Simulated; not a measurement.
# GeAu: from a guess to a relaxed structure

Where does this trial cell of GeAu go when cell and atoms are let free?

Program: an electronic-structure code. Level of theory: DFT PBE, scalar-relativistic, plane waves, PAW. These are calculated values, not measurements.

## (1) Starting point

It takes space group P-6m2 (No. 187, hexagonal). The conventional cell has a = 3.186 Å, b = 3.186 Å, c = 4.290 Å, α = 90.00°, β = 90.00°, γ = 120.00°. Around Ge (site symmetry -6m2) lie 6 Au at 2.83 Å and 6 Ge at 3.19 Å. Au (site symmetry -6m2) is surrounded by 6 Ge at 2.83 Å and 6 Au at 3.19 Å.

Coordinates:

```
Ge Au
1.0
     3.18627    0.00000    0.00000
    -1.59314    2.75939    0.00000
     0.00000    0.00000    4.29045
Ge Au
1 1
Direct
  0.00000 0.00000 0.00000
  0.33333 0.66667 0.50000
```

The cell is invented: close-packed layers stacked AB|A (P-6m2, No. 187). Lengths come from tabulated atomic sizes and are only a guess.

## (2) The guess as it stands, on a coarse mesh

The input, input.yaml:

```yaml
crystal:
  lattice:
    - [3.18627058, 0.0, 0.0]
    - [-1.59313529, 2.75939126, 0.0]
    - [0.0, 0.0, 4.29044972]
  atoms:
    - { symbol: Ge, position: [0.0, 0.0, 0.0] }
    - { symbol: Au, position: [0.33333333, 0.66666667, 0.5] }
basis:
  ecutwfc: 420
kpoints:
  mp_grid: { grid: [6, 6, 4] }
hamiltonian:
  xc: pbe
scf:
  occupations: { method: gaussian, width: 0.1 }
  lower_state_search: "off"
output:
  forces: true
  stress: true
  eigenvalues: true
```

Started as:

```console
$ dft run input.yaml --threads 1 --pin off --max-ram 2048MiB --backend cpu --events-out ev --progress --plain --runs-dir out
```

Output (excerpt; [...] marks lines left out):

```text
Warning: RAYON_NUM_THREADS=1 ignored (pool sized by the plan → 1); use --threads N
[...]
Pseudopotentials: kind: paw
Pseudopotential: Ge, paw, valence charge 14, recommended cutoff 420 eV (normal), Ge.paw
Pseudopotential: Au, paw, valence charge 19, recommended cutoff 420 eV (normal), Au.paw
Functional definition: PBE
[...]
Crystal: 2 atoms, lattice volume = 37.722 Å³
Basis set: ecut = 420 eV, 723 PW (Γ), exchange–correlation on 48×48×60 points (8 copies of the dense FFT grid, shifted against one another)
Bands: 21, of which v1, the nominal top of the filled ones, is band 17 counted from 1 (16 counted from 0)
Symmetry: 12 space group operations
Space group: P-6m2 (ITA 187), of the structure as read, at distance tolerance 3.4e-5 Å
[...]
SCF iter   6: F=-17443.934005 eV  HF=-17443.934005 eV  |F-HF|=7.68e-10  |Δ(HF+E_count)|=   3.20e-8  Δρ=3.55e-6  dr2=2.55e-9  ethr=2.18e-10  ⟨swp⟩=3.1  Hψ=1667  notcnv=0
[...]
SCF converged after 6 iterations
Free energy (F): -17443.934005 eV
[...]
E sigma→0 (E₀):  -17443.930300 eV
Entropy (-TS):   -0.007410 eV (-3.705 meV/atom)
Fermi energy:    14.901715 eV
[...]
--- Forces (eV/Å), atoms counted from 1 ---
  atom   1  Ge     0.00000000    -0.00000000     0.00000000
  atom   2  Au     0.00000000    -0.00000000     0.00000000
[...]
--- Stress (GPa, compression-positive) ---
        1.155361       0.000000       0.000000
        0.000000       1.155361       0.000000
        0.000000       0.000000       4.386492
  P = ⅓ Tr σ = 2.2324 GPa (22.324 kbar)
--- Band table (eV; the first three rows and the last of 21) ---
[... band rows left out ...]
[...]
```

Run time: 1.6 s. Hardware: 1 thread of Arm Neoverse V1, shared host; peak memory 0.29 GiB.

The probe gives pressure 2.2 GPa, largest force 0.00 eV/Å, gap on this mesh none (metal). The coarse relaxation is skipped.

(Continued in part 2 of 3.)
